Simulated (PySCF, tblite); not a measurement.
# C₁₂H₉NSe: excited states

Aim: compute the excited states of C₁₂H₉NSe (`[C-]#[N+]c1cc([Se]C)c2cccccc1-2`).

Computed with tblite 0.8.0 and PySCF 2.14.0 and routines of our own; the level stands in each step. Atoms count from 0.

## (1) The system as given

23 atoms, charge 0, multiplicity 1; geometry from: force field or distance geometry start.

## (2) Geometry optimisation with GFN2-xTB

The job: settings as JSON, then the geometry in Å.

```
{"job": {"kind": "relax", "xc": "GFN2-xTB", "basis": "xTB"}, "charge": 0, "multiplicity": 1}
C     -1.007900     4.228400    -1.069100
N     -0.629500     3.234600    -0.649000
C     -0.146200     2.031200    -0.123200
C      1.068700     1.889600     0.475100
C      1.193300     0.559300     0.870600
Se     2.738400    -0.154800     1.751400
C      3.564200    -0.620300     0.049100
C      0.054000    -0.132600     0.500900
C     -0.153100    -1.495300     0.724900
C     -1.286900    -2.234300     0.378300
C     -2.452300    -1.819100    -0.273100
C     -2.814900    -0.557300    -0.742400
C     -2.102000     0.639900    -0.687200
C     -0.830000     0.826200    -0.153400
H      1.803200     2.668300     0.638600
H      2.912400    -1.340000    -0.479100
H      3.705400     0.293500    -0.557900
H      4.549400    -1.098700     0.240100
H      0.628900    -2.039200     1.229400
H     -1.243000    -3.281300     0.647200
H     -3.190800    -2.588500    -0.426000
H     -3.786700    -0.491500    -1.213300
H     -2.579600     1.509000    -1.122000
```

On the command line:

```sh
$ OMP_NUM_THREADS=1 python excited_run.py task.json out
```

One launch serves the whole session: the jobs run in the order shown.

The log of the run:

```text
step      E/eV     max force
  0    -986.10761    4.239
  1    -985.98023    7.867
  2    -986.27829    0.594
  3    -986.28629    0.317
  4    -986.29040    0.132
  5    -986.29320    0.117
  6    -986.29620    0.142
  7    -986.29847    0.119
  8    -986.30011    0.099
  9    -986.30142    0.088
 10    -986.30263    0.094
 11    -986.30371    0.085
 12    -986.30479    0.108
 13    -986.30598    0.106
 14    -986.30725    0.084
 15    -986.30838    0.098
 16    -986.30923    0.079
 17    -986.30991    0.076
 18    -986.31042    0.052
 19    -986.31077    0.039
 20    -986.31103    0.035
 21    -986.31130    0.051
 22    -986.31158    0.052
 23    -986.31181    0.031
 24    -986.31198    0.027
 25    -986.31213    0.032
 26    -986.31232    0.047
 27    -986.31255    0.044
 28    -986.31276    0.028
 29    -986.31295    0.035
 30    -986.31316    0.037
 31    -986.31341    0.044
 32    -986.31366    0.036
 33    -986.31383    0.024
 34    -986.31393    0.026
 35    -986.31401    0.024
 36    -986.31409    0.019
 37    -986.31417    0.022
 38    -986.31426    0.021
 39    -986.31435    0.031
 40    -986.31445    0.032
 41    -986.31454    0.024
 42    -986.31464    0.024
 43    -986.31474    0.027
 44    -986.31485    0.035
 45    -986.31496    0.040
 46    -986.31506    0.032
 47    -986.31515    0.024
 48    -986.31523    0.026
 49    -986.31530    0.025
 50    -986.31537    0.026
 51    -986.31541    0.017
 52    -986.31545    0.015
 53    -986.31547    0.011
 54    -986.31549    0.012
 55    -986.31551    0.011
 56    -986.31552    0.007
```

Step by step: (not every step is listed) (the energy doesn't fall at every step)

```
step  energy from step 0 (eV)  largest force (eV/Å)
   0                   0.0000                4.2388
   1                   0.1274                7.8669
   2                  -0.1707                0.5936
   3                  -0.1787                0.3167
   4                  -0.1828                0.1319
   5                  -0.1856                0.1166
   6                  -0.1886                0.1422
   7                  -0.1909                0.1193
   8                  -0.1925                0.0987
  12                  -0.1972                0.1085
  16                  -0.2016                0.0790
  20                  -0.2034                0.0354
  24                  -0.2044                0.0274
  28                  -0.2052                0.0284
  32                  -0.2061                0.0356
  36                  -0.2065                0.0191
  40                  -0.2068                0.0322
  44                  -0.2072                0.0352
  48                  -0.2076                0.0264
  51                  -0.2078                0.0166
  52                  -0.2078                0.0151
  53                  -0.2079                0.0110
  54                  -0.2079                0.0123
  55                  -0.2079                0.0106
  56                  -0.2079                0.0067
```

Close pairs (by a distance rule), those that changed most:

```
  bond  before (Å)  after (Å)  change (Å)
 N1–C2       1.399      1.347      -0.052
 C2–C3       1.362      1.399      +0.037
 C0–N1       1.143      1.170      +0.026
C6–H17       1.112      1.086      -0.026
 C4–C7       1.383      1.408      +0.024
C2–C13       1.386      1.410      +0.024
C6–H16       1.106      1.087      -0.019
C6–H15       1.105      1.087      -0.018
```

The next job starts from the end point, and lists it.

## (3) Vibrational analysis with GFN2-xTB

The job: settings as JSON, then the geometry in Å.

```
{"job": {"kind": "ir", "xc": "GFN2-xTB", "basis": "xTB"}, "charge": 0, "multiplicity": 1}
C     -1.105550     4.240439    -1.039046
N     -0.675073     3.240866    -0.610551
C     -0.189512     2.083653    -0.120736
C      1.059746     1.913198     0.484998
C      1.198321     0.577013     0.846671
Se     2.743631    -0.178822     1.680827
C      3.682350    -0.676078     0.029048
C      0.032813    -0.128217     0.492320
C     -0.201790    -1.467946     0.723852
C     -1.318916    -2.219533     0.388906
C     -2.471378    -1.813972    -0.270055
C     -2.830845    -0.561329    -0.751488
C     -2.120686     0.628638    -0.691064
C     -0.868444     0.848050    -0.149989
H      1.788588     2.688101     0.640381
H      3.075624    -1.384786    -0.529390
H      3.862023     0.220170    -0.558918
H      4.624937    -1.131712     0.318461
H      0.600151    -1.989461     1.238066
H     -1.285085    -3.263016     0.675576
H     -3.206241    -2.594147    -0.431653
H     -3.798512    -0.504840    -1.233529
H     -2.600904     1.500714    -1.122610
```

The log of the run:

```text
mode    cm-1     km/mol
  1     -19.6      2.11
  2      67.5      0.54
  3      83.4      1.46
  4     111.8      3.25
  5     118.9      0.47
  6     136.0      0.19
  7     139.9      0.27
  8     158.9      1.47
  9     256.1      2.24
 10     270.9      4.91
 11     280.8      3.89
 12     317.3      1.31
 13     357.7      0.11
 14     406.1      3.49
 15     432.6      0.10
 16     463.8      1.97
 17     515.7      2.69
 18     536.8      3.23
 19     556.7     26.97
 20     580.2      0.19
 21     631.5      0.76
 22     676.8      0.81
 23     712.7      0.78
 24     737.1     25.02
 25     812.0      2.36
 26     837.8     12.86
 27     845.9      0.76
 28     848.0      2.18
 29     868.1     42.14
 30     876.1      3.36
 31     922.2      1.45
 32     928.9      0.15
 33     937.4      0.90
 34     995.0      0.78
 35    1019.5      8.77
 36    1059.4     19.78
 37    1105.6      6.42
 38    1175.5      1.87
 39    1243.2      0.67
 40    1277.4     16.52
 41    1283.8      4.45
 42    1289.7      0.07
 43    1339.4      0.77
 44    1367.7     38.72
 45    1396.1     27.33
 46    1404.4      1.07
 47    1431.0      6.09
 48    1434.2      5.01
 49    1445.5      2.28
 50    1491.7      0.53
 51    1528.5      0.23
 52    1582.9     55.65
 53    1586.9     60.26
 54    2181.2     10.68
 55    3004.9      6.33
 56    3015.7     11.92
 57    3019.2     13.86
 58    3034.6      8.41
 59    3038.7      5.97
 60    3045.7      9.25
 61    3062.0     32.14
 62    3068.6     41.85
 63    3139.9      6.39
```

Which atoms move in the most intense modes:

```
cm⁻¹  km/mol                                  atoms
 557    27.0                      C6 72 %, Se5 15 %
 868    42.1  H17 48 %, H16 18 %, H15 15 %, C6 15 %
1368    38.7  H22 26 %, C7 21 %, H18 15 %, C13 11 %
1396    27.3    C2 28 %, C4 17 %, C3 13 %, C13 11 %
1583    55.6  C12 30 %, C13 26 %, C10 18 %, C9 12 %
1587    60.3   C8 35 %, C7 29 %, C11 11 %, C10 11 %
3062    32.1                     H19 56 %, H21 33 %
3069    41.9           H21 48 %, H19 25 %, H20 16 %
```

## (4) Excited states: TDA B3LYP/def2-SVP

The job, as its differences from that of step 3:

```diff
@@ -1,2 +1,2 @@
-{"job": {"kind": "ir", "xc": "GFN2-xTB", "basis": "xTB"}, "charge": 0, "multiplicity": 1}
+{"job": {"kind": "states", "xc": "B3LYP", "basis": "def2-SVP", "tda": true, "soc": true, "nstates": 5, "ntriplets": 4, "nquad": 4}, "charge": 0, "multiplicity": 1}
 C     -1.105550     4.240439    -1.039046
```

Method: TDA B3LYP/def2-SVP excited states, vertical, gas phase, spin-orbit mean-field couplings.

The log of the run:

```text
coarse grid: 96864 points
cycle   1  E = -2918.2334339203  dE =  1.526e+00  |g| = 4.080e-01  |ddm| = 6.549e+00
cycle   2  E = -2918.2297857387  dE =  3.648e-03  |g| = 4.346e-01  |ddm| = 1.225e+00
cycle   3  E = -2918.2725829296  dE = -4.280e-02  |g| = 1.523e-01  |ddm| = 6.572e-01
cycle   4  E = -2918.2777278788  dE = -5.145e-03  |g| = 5.776e-02  |ddm| = 2.208e-01
cycle   5  E = -2918.2784522353  dE = -7.244e-04  |g| = 2.088e-02  |ddm| = 8.065e-02
cycle   6  E = -2918.2785629406  dE = -1.107e-04  |g| = 6.607e-03  |ddm| = 3.016e-02
cycle   7  E = -2918.2785711767  dE = -8.236e-06  |g| = 3.370e-03  |ddm| = 1.182e-02
cycle   8  E = -2918.2785746990  dE = -3.522e-06  |g| = 6.663e-04  |ddm| = 5.294e-03
final grid: 206912 points
cycle   9  E = -2918.2785924923  dE =  3.668e-07  |g| = 1.410e-03  |ddm| = 5.742e-03
cycle  10  E = -2918.2785891762  dE =  3.316e-06  |g| = 3.480e-03  |ddm| = 6.503e-03
cycle  11  E = -2918.2785930801  dE = -3.904e-06  |g| = 4.182e-04  |ddm| = 4.826e-03
cycle  12  E = -2918.2785931248  dE = -4.463e-08  |g| = 4.499e-05  |ddm| = 4.584e-04
cycle  13  E = -2918.2785931253  dE = -5.193e-10  |g| = 1.441e-05  |ddm| = 7.254e-05
converged SCF energy = -2918.2785931253

Singlet excitations
state   eV       nm        f     d(h-e)  d(exc)  Lambda  PR(NTO)  |dmu|/D   mu/D   main configurations
  1   2.3681   523.6   0.01086   1.296   3.613   0.516   1.076    2.377    3.480   H->L 0.96
  2   2.6406   469.5   0.00001   3.908   4.789   0.130   1.000   10.610   11.886   H-1->L 1.00
  3   3.3518   369.9   0.00001   3.883   4.930   0.187   1.001   10.645   12.035   H-1->L+1 0.99
  4   3.6835   336.6   0.05213   1.296   3.757   0.816   1.927    2.109    3.908   H->L+1 0.61, H-2->L 0.36
  5   4.6575   266.2   0.04128   0.898   3.761   0.685   1.803                     H-2->L+1 0.71, H-5->L 0.10, H->L+2 0.08

Triplet excitations (Tamm-Dancoff)
state   eV     d(h-e)  d(exc)  Lambda  PR(NTO)   main configurations
  1   1.9577   1.143   3.581   0.508   1.005   H->L 0.99
  2   2.3826   0.803   3.550   0.823   1.253   H->L+1 0.88, H-2->L 0.09
  3   2.6220   3.883   4.777   0.133   1.003   H-1->L 0.99
  4   2.8543   0.868   3.417   0.804   1.244   H-2->L 0.88, H->L+1 0.10
S1 - T1 = 0.4104 eV

Spin-orbit couplings |<S|Hso|T>| (cm-1)
             T1       T2       T3       T4
S0        0.698    4.044    1.701    1.095
S1        1.262    2.389   91.102    4.399
S2       78.567   18.083    0.120   52.528
S3        3.822   66.752    2.646   28.856
S4        0.529    1.149   63.681    2.469
S5        1.701    2.190  102.798    6.997
T1 sublevels (cm-1): 0.000 0.000 0.027   radiative rates (1/s): 0.0434 0.0702 0.293
```

Wall time 1.7 min (1 thread of Arm Neoverse V2, shared host); peak memory 1.3 GiB.

From this job:

```
  quantity    value
S1 less T1  0.41 eV
```

## (5) Outcome

```
                                 quantity                 value
strongest single infrared mode (GFN2-xTB)  1587 cm⁻¹, 60 km/mol
             zero-point energy (GFN2-xTB)        103.6 kcal/mol
  S1 less T1 (step 4, TDA B3LYP/def2-SVP)               0.41 eV
```

**Reading.** The lowest mode is slightly imaginary (20i cm⁻¹), a soft motion within the noise of the Hessian, so the minimum is not strictly shown. The strongest single mode, at 1587 cm⁻¹, is carried by C8, C7, C11, C10. GFN2-xTB is a fitted tight-binding method: band positions and strengths are rough. Its intensities can rank the bands wrongly. Scalar relativity is left out for the heavy atoms. In step 4, the number of triplets below S1 is 1, and the largest singlet-triplet spin-orbit coupling is S5–T3, 102.80 cm⁻¹.
